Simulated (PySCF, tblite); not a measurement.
**C₃H₁₁BN₂O: geometry, infrared bands and NMR shifts**

Aim: predict the infrared bands and NMR shifts of C₃H₁₁BN₂O (`CCOCB(N)N`).

Programs: tblite 0.8.0 and PySCF 2.14.0, with density-fitted response routines of our own. Each step states its level of theory. These are calculated values for one molecule in the gas phase, unless marked as measured. Atoms count from 0, in the outputs and in this text.

**1. The starting structure**

18 atoms, charge 0, multiplicity 1; geometry from: force field or distance geometry start.

Bonds of the start (Å): C0–C1 1.53, C1–O2 1.39, O2–C3 1.41, C3–B4 1.58, B4–N5 1.53, B4–N6 1.52, C0–H7 1.12, C0–H8 1.11, C0–H9 1.10, C1–H10 1.11, C1–H11 1.13, C3–H12 1.13, C3–H13 1.12, N5–H14 1.04, N5–H15 1.03, N6–H16 1.04, N6–H17 1.04.

**2. Optimising the geometry with GFN2-xTB**

What the job is given:

```
{"job": {"kind": "relax", "xc": "GFN2-xTB", "basis": "xTB"}, "charge": 0, "multiplicity": 1}
C      2.927300     0.351300     0.402000
C      1.695700    -0.549700     0.457300
O      0.565200     0.175300     0.089900
C     -0.578000    -0.651400     0.134400
B     -1.863800     0.184300    -0.261000
N     -2.696200    -0.218900    -1.484400
N     -2.278600     1.389500     0.568700
H      2.794200     1.219000     1.097600
H      3.059800     0.731400    -0.630600
H      3.822000    -0.213500     0.705200
H      1.866300    -1.414200    -0.224700
H      1.597600    -0.933400     1.512800
H     -0.746500    -1.041200     1.184800
H     -0.471500    -1.512700    -0.567800
H     -3.003500    -1.196200    -1.330400
H     -2.055200    -0.213400    -2.296100
H     -1.514700     2.098500     0.499300
H     -3.128900     1.801600     0.131300
```

Command:

```bash
$ OMP_NUM_THREADS=1 python probes_run.py task.json out
```

The driver reads the jobs from task.json and runs them one after another.

Standard output:

```text
step      E/eV     max force
  0    -630.06152    3.056
  1    -630.37117    2.127
  2    -630.53546    1.516
  3    -630.58248    0.828
  4    -630.67327    0.697
  5    -630.72149    0.918
  6    -630.77035    0.674
  7    -630.80480    0.481
  8    -630.82799    0.447
  9    -630.84548    0.447
 10    -630.85926    0.425
 11    -630.87839    0.474
 12    -630.91041    0.601
 13    -630.92796    0.400
 14    -630.94616    0.287
 15    -630.95692    0.304
 16    -630.96541    0.306
 17    -630.97226    0.224
 18    -630.97715    0.181
 19    -630.98100    0.202
 20    -630.98493    0.181
 21    -630.99081    0.227
 22    -631.00216    0.272
 23    -631.01502    0.456
 24    -631.03656    0.548
 25    -631.07035    0.723
 26    -631.12049    0.701
 27    -631.07038    2.647
 28    -631.21626    0.586
 29    -631.27124    0.452
 30    -631.31585    1.752
 31    -631.35522    0.395
 32    -631.37482    0.396
 33    -631.40517    1.628
 34    -631.44422    0.471
 35    -631.46693    0.289
 36    -631.49442    0.551
 37    -631.50223    0.143
 38    -631.50696    0.126
 39    -631.50911    0.101
 40    -631.51062    0.152
 41    -631.51191    0.084
 42    -631.51357    0.086
 43    -631.51483    0.084
 44    -631.51617    0.080
 45    -631.51735    0.062
 46    -631.51856    0.077
 47    -631.51965    0.077
 48    -631.52045    0.079
 49    -631.52109    0.071
 50    -631.52179    0.058
 51    -631.52250    0.062
 52    -631.52309    0.055
 53    -631.52353    0.049
 54    -631.52392    0.051
 55    -631.52428    0.047
 56    -631.52461    0.041
 57    -631.52489    0.038
 58    -631.52520    0.046
 59    -631.52562    0.050
 60    -631.52609    0.049
 61    -631.52652    0.046
 62    -631.52689    0.042
 63    -631.52732    0.062
 64    -631.52797    0.076
 65    -631.52879    0.076
 66    -631.52951    0.063
 67    -631.53001    0.054
 68    -631.53043    0.052
 69    -631.53088    0.065
 70    -631.53140    0.062
 71    -631.53189    0.050
 72    -631.53229    0.048
 73    -631.53269    0.052
 74    -631.53317    0.071
 75    -631.53367    0.073
 76    -631.53407    0.053
 77    -631.53438    0.042
 78    -631.53472    0.049
 79    -631.53524    0.075
 80    -631.53586    0.082
 81    -631.53637    0.060
 82    -631.53674    0.037
 83    -631.53705    0.040
 84    -631.53737    0.052
 85    -631.53773    0.057
 86    -631.53811    0.052
 87    -631.53849    0.067
 88    -631.53888    0.067
 89    -631.53933    0.072
 90    -631.54007    0.091
 91    -631.54092    0.092
 92    -631.54174    0.086
 93    -631.54258    0.072
 94    -631.54341    0.067
 95    -631.54416    0.066
 96    -631.54487    0.086
 97    -631.54556    0.076
 98    -631.54622    0.134
 99    -631.54718    0.103
100    -631.54804    0.104
101    -631.54852    0.073
102    -631.54938    0.071
103    -631.55013    0.071
104    -631.55083    0.074
105    -631.55144    0.058
106    -631.55193    0.088
107    -631.55231    0.044
108    -631.55261    0.071
109    -631.55280    0.041
110    -631.55289    0.023
111    -631.55299    0.027
112    -631.55310    0.025
113    -631.55327    0.029
114    -631.55357    0.044
115    -631.55413    0.069
116    -631.55497    0.081
117    -631.55590    0.093
118    -631.55668    0.065
119    -631.55721    0.051
120    -631.55756    0.084
121    -631.55797    0.063
122    -631.55865    0.052
123    -631.55928    0.066
124    -631.55989    0.069
125    -631.56054    0.072
126    -631.56131    0.063
127    -631.56213    0.062
128    -631.56258    0.051
129    -631.56304    0.051
130    -631.56343    0.062
131    -631.56375    0.050
132    -631.56402    0.039
133    -631.56428    0.035
134    -631.56444    0.039
135    -631.56458    0.026
136    -631.56470    0.023
137    -631.56483    0.025
138    -631.56503    0.037
139    -631.56533    0.043
140    -631.56568    0.046
141    -631.56603    0.051
142    -631.56632    0.052
143    -631.56661    0.044
144    -631.56697    0.056
145    -631.56755    0.056
146    -631.56811    0.053
147    -631.56861    0.044
148    -631.56897    0.037
149    -631.56930    0.042
150    -631.56952    0.041
151    -631.56977    0.039
152    -631.57005    0.035
153    -631.57030    0.038
154    -631.57055    0.037
155    -631.57074    0.032
156    -631.57091    0.039
157    -631.57109    0.047
158    -631.57134    0.046
159    -631.57153    0.050
160    -631.57178    0.045
161    -631.57207    0.047
162    -631.57244    0.046
163    -631.57280    0.045
164    -631.57312    0.049
165    -631.57331    0.035
166    -631.57341    0.018
167    -631.57345    0.015
168    -631.57348    0.018
169    -631.57352    0.018
170    -631.57355    0.012
171    -631.57358    0.013
172    -631.57361    0.016
173    -631.57364    0.017
174    -631.57367    0.017
175    -631.57370    0.014
176    -631.57372    0.009
```

Step by step: (not every step is listed)

| step | energy from step 0 (eV) | largest force (eV/Å) |
| --- | --- | --- |
| 0 | 0.0000 | 3.0557 |
| 1 | -0.3097 | 2.1266 |
| 2 | -0.4739 | 1.5157 |
| 3 | -0.5210 | 0.8278 |
| 4 | -0.6118 | 0.6969 |
| 5 | -0.6600 | 0.9183 |
| 6 | -0.7088 | 0.6742 |
| 7 | -0.7433 | 0.4806 |
| 8 | -0.7665 | 0.4473 |
| 24 | -0.9750 | 0.5478 |
| 40 | -1.4491 | 0.1523 |
| 56 | -1.4631 | 0.0412 |
| 72 | -1.4708 | 0.0475 |
| 88 | -1.4774 | 0.0666 |
| 104 | -1.4893 | 0.0736 |
| 120 | -1.4960 | 0.0840 |
| 136 | -1.5032 | 0.0225 |
| 152 | -1.5085 | 0.0348 |
| 168 | -1.5120 | 0.0181 |
| 171 | -1.5121 | 0.0135 |
| 172 | -1.5121 | 0.0162 |
| 173 | -1.5121 | 0.0174 |
| 174 | -1.5122 | 0.0173 |
| 175 | -1.5122 | 0.0136 |
| 176 | -1.5122 | 0.0090 |

Distances of close pairs at the start and the end, largest changes first:

| bond | before (Å) | after (Å) | change (Å) |
| --- | --- | --- | --- |
| B4–N5 | 1.534 | 1.404 | -0.129 |
| B4–N6 | 1.521 | 1.395 | -0.126 |
| N6–H16 | 1.045 | 1.004 | -0.041 |
| N6–H17 | 1.041 | 1.004 | -0.037 |
| C0–H7 | 1.120 | 1.087 | -0.033 |
| N5–H14 | 1.036 | 1.003 | -0.033 |
| N5–H15 | 1.034 | 1.004 | -0.030 |
| C3–H12 | 1.133 | 1.103 | -0.030 |

The next job starts from the end point, and lists it.

**3. Vibrational analysis with GFN2-xTB**

What the job is given:

```
{"job": {"kind": "ir", "xc": "GFN2-xTB", "basis": "xTB"}, "charge": 0, "multiplicity": 1}
C      2.862493     0.436445     0.822836
C      1.770873    -0.560262     0.463932
O      0.591976     0.142617     0.161429
C     -0.494515    -0.704641    -0.179088
B     -1.816417     0.152353    -0.501507
N     -2.995143    -0.512476    -0.876313
N     -1.756133     1.541931    -0.395932
H      2.547999     1.036109     1.672897
H      3.046789     1.099871    -0.017846
H      3.780334    -0.088477     1.074172
H      2.081564    -1.169439    -0.402873
H      1.592803    -1.249567     1.307697
H     -0.677391    -1.407759     0.651399
H     -0.208864    -1.327655    -1.043558
H     -3.065295    -1.509585    -0.957091
H     -3.853392    -0.035216    -1.085431
H     -0.898957     1.991033    -0.130080
H     -2.517484     2.171032    -0.576299
```

Standard output:

```text
mode    cm-1     km/mol
  1      40.5      0.05
  2      89.6      5.42
  3     106.4      1.66
  4     117.3      1.64
  5     208.9      0.86
  6     256.6      2.57
  7     288.2      0.90
  8     364.8     35.67
  9     403.8     12.48
 10     423.2      0.53
 11     451.8      1.49
 12     461.0    280.35
 13     479.0     68.85
 14     541.8     59.02
 15     772.5      0.93
 16     815.6      7.60
 17     835.4      1.25
 18     858.6     24.66
 19     887.7     40.04
 20     926.0      5.46
 21    1059.3     28.69
 22    1104.2     60.12
 23    1142.2     66.59
 24    1153.7     10.66
 25    1216.8     26.91
 26    1255.1    167.65
 27    1256.5      2.87
 28    1311.3     19.01
 29    1353.9     14.76
 30    1399.8     15.05
 31    1408.2    194.23
 32    1478.1      1.73
 33    1492.8      9.86
 34    1498.1      1.52
 35    1503.9      3.16
 36    1523.8    147.57
 37    1540.3    169.48
 38    2800.8    102.38
 39    2803.9    107.18
 40    2840.5     29.50
 41    2850.8    126.93
 42    3040.2     35.36
 43    3045.0     32.38
 44    3049.1     24.43
 45    3512.0      7.87
 46    3518.0      2.40
 47    3560.5      2.30
 48    3564.7      4.30
```

The strongest bands and the atoms that carry them (share of the mass-weighted mode):

| cm⁻¹ | km/mol | atoms |
| --- | --- | --- |
| 461 | 280.4 | H17 63 %, H14 11 %, N6 11 % |
| 1255 | 167.7 | B4 51 %, H12 11 %, H13 10 %, N5 10 % |
| 1408 | 194.2 | B4 54 %, H16 13 % |
| 1524 | 147.6 | H16 34 %, H17 33 %, N6 19 % |
| 1540 | 169.5 | H15 38 %, H14 36 %, N5 17 % |
| 2801 | 102.4 | H10 46 %, H11 45 % |
| 2804 | 107.2 | H12 48 %, H13 43 % |
| 2851 | 126.9 | H13 38 %, H12 34 %, H11 12 %, H10 12 % |

**4. NMR shieldings: PBE0/pcSseg-1**

The job, as its differences from that of step 3:

```diff
@@ -1,2 +1,2 @@
-{"job": {"kind": "ir", "xc": "GFN2-xTB", "basis": "xTB"}, "charge": 0, "multiplicity": 1}
+{"job": {"kind": "nmr", "xc": "PBE0", "basis": "pcSseg-1"}, "charge": 0, "multiplicity": 1}
 C      2.862493     0.436445     0.822836
```

With the program's defaults for keys left out, this is: GIAO PBE0/pcSseg-1 NMR shielding, non-relativistic, gas phase.

Standard output:

```text
coarse grid: 14376 points
cycle   1  E = -330.0183765000  dE =  7.359e-01  |g| = 7.285e-01  |ddm| = 3.492e+00
cycle   2  E = -329.9390552478  dE =  7.932e-02  |g| = 9.854e-01  |ddm| = 1.416e+00
cycle   3  E = -330.1294689894  dE = -1.904e-01  |g| = 1.125e-01  |ddm| = 8.998e-01
cycle   4  E = -330.1315701671  dE = -2.101e-03  |g| = 3.844e-02  |ddm| = 8.894e-02
cycle   5  E = -330.1318426462  dE = -2.725e-04  |g| = 8.445e-03  |ddm| = 2.795e-02
cycle   6  E = -330.1318564045  dE = -1.376e-05  |g| = 2.280e-03  |ddm| = 6.607e-03
cycle   7  E = -330.1318575819  dE = -1.177e-06  |g| = 4.190e-04  |ddm| = 2.117e-03
final grid: 137120 points
cycle   8  E = -330.1765858027  dE = -3.443e-05  |g| = 1.295e-02  |ddm| = 2.540e-02
cycle   9  E = -330.1765633808  dE =  2.242e-05  |g| = 1.726e-02  |ddm| = 1.713e-02
cycle  10  E = -330.1766187184  dE = -5.534e-05  |g| = 1.651e-03  |ddm| = 1.001e-02
cycle  11  E = -330.1766192933  dE = -5.748e-07  |g| = 1.275e-04  |ddm| = 1.541e-03
cycle  12  E = -330.1766192950  dE = -1.728e-09  |g| = 8.968e-05  |ddm| = 1.302e-04
cycle  13  E = -330.1766192966  dE = -1.636e-09  |g| = 1.571e-05  |ddm| = 6.150e-05
cycle  14  E = -330.1766192967  dE = -5.025e-11  |g| = 4.751e-06  |ddm| = 1.427e-05
converged SCF energy = -330.1766192967

GIAO shielding tensors (ppm)
atom      isotropic    diamagn.    paramagn.     s11        s22        s33       span
  0 C      168.491     247.206     -78.714    152.592    166.921    185.961     33.369
  1 C      112.948     244.759    -131.811     78.930     94.013    165.901     86.972
  2 O      303.474     401.347     -97.873    266.308    314.230    329.884     63.576
  3 C      120.635     250.949    -130.315     85.570     96.238    180.096     94.526
  4 B       73.834     192.925    -119.091     46.584     62.601    112.316     65.732
  5 N      211.379     314.762    -103.382    165.429    212.769    255.941     90.512
  6 N      204.011     317.887    -113.876    150.321    219.312    242.401     92.080
  7 H       30.342      30.077       0.265     26.602     28.804     35.621      9.019
  8 H       30.332      30.018       0.314     26.612     28.720     35.664      9.052
  9 H       30.784      27.265       3.519     26.829     27.899     37.623     10.794
 10 H       28.242      31.222      -2.980     24.325     27.764     32.637      8.312
 11 H       28.266      31.274      -3.008     24.340     27.803     32.656      8.316
 12 H       28.474      33.098      -4.624     24.607     27.561     33.254      8.647
 13 H       28.468      33.111      -4.643     24.570     27.550     33.285      8.715
 14 H       29.903      30.898      -0.995     23.641     27.782     38.287     14.646
 15 H       29.651      29.010       0.641     23.424     26.564     38.965     15.542
 16 H       28.568      34.260      -5.692     20.909     28.612     36.185     15.276
 17 H       29.515      30.564      -1.050     23.724     26.242     38.579     14.856
```

Wall time 53 s (1 thread of Intel Xeon at 2.50GHz, shared host); peak memory 0.75 GiB.

Shifts follow as δ = σ(reference) − σ, with reference shieldings (ppm) from runs at the same level and on the same kind of geometry: 1H TMS 31.72, 13C TMS 186.9, 15N NH3 267.7, 17O H2O 336.1, 11B BF3·OEt2 100.1. The references are single molecules in the gas phase, so shifts against H2O, NH3, PH3, H3PO4 or CFCl3 are not on the usual liquid scales and can be off by tens of ppm. Atoms listed in one row are averaged.

| atoms | environment | σ (ppm) | δ (ppm) | δ scaled to CDCl3 |
| --- | --- | --- | --- | --- |
| C1 | sp3 CH2 bonded to O | 112.9 | 74.0 | 70.3 |
| C3 | sp3 CH2 bonded to B and O | 120.6 | 66.3 | 62.8 |
| C0 | methyl carbon | 168.5 | 18.4 | 16.1 |
| H10, H11 | hydrogen on an sp3 CH2 bonded to O | 28.25 | 3.46 | 3.37 |
| H12, H13 | hydrogen on an sp3 CH2 bonded to B and O | 28.47 | 3.25 | 3.17 |
| H14, H15, H16, H17 | hydrogen on a nitrogen bonded to B | 29.41 | 2.31 | – |
| H7, H8, H9 | hydrogen on a methyl carbon | 30.49 | 1.23 | 1.27 |
| O2 | ether oxygen | 303.5 | 32.6 | – |
| B4 | boron bonded to C, 2 N | 73.8 | 26.2 | – |
| N5, N6 | nitrogen bonded to B, 2 H | 207.7 | 60.0 | – |

The scaled column applies a straight-line fit of computed shieldings to shifts measured in CDCl3 (root-mean-square error 0.16 ppm for H, 1.9 ppm for C).

The run also stored atomic charges by several schemes (e):

| atoms | Mulliken | IAO | Hirshfeld | ESP fit |
| --- | --- | --- | --- | --- |
| C0 | -0.28 | -0.42 | -0.12 | -0.37 |
| C1 | 0.02 | -0.03 | 0.00 | 0.36 |
| O2 | -0.54 | -0.40 | -0.14 | -0.34 |
| C3 | -0.14 | -0.20 | -0.07 | -0.30 |
| B4 | 0.45 | 0.30 | 0.16 | 0.88 |
| N5, N6 | -0.47 | -0.59 | -0.27 | -1.16 |

Mayer bond orders: C0–C1 1.07, C1–O2 0.93, O2–C3 0.88, C3–B4 0.93, B4–N5 1.23, B4–N6 1.28.

**5. Results**

```
                                                               quantity                       value
                              strongest single infrared mode (GFN2-xTB)        461 cm⁻¹, 280 km/mol
                                           zero-point energy (GFN2-xTB)               95.2 kcal/mol
                                 13C shifts against TMS (PBE0/pcSseg-1)        74.0, 66.3, 18.4 ppm
 1H shifts against TMS (PBE0/pcSseg-1, means over atoms taken as alike)  3.46, 3.25, 2.31, 1.23 ppm
                                 17O shifts against H2O (PBE0/pcSseg-1)                    32.6 ppm
                            11B shifts against BF3·OEt2 (PBE0/pcSseg-1)                    26.2 ppm
15N shifts against NH3 (PBE0/pcSseg-1, means over atoms taken as alike)                    60.0 ppm
```

**Reading.** Relaxing lowered the energy by 1.512 eV in 176 steps; the close pair that moved most is B4–N5, from 1.534 to 1.404 Å. All 48 modes are real, so the xTB geometry is a minimum. The strongest single mode, at 461 cm⁻¹, moves mainly H17. GFN2-xTB is a fitted tight-binding method: band positions and strengths are rough. Its intensities can rank the bands wrongly.
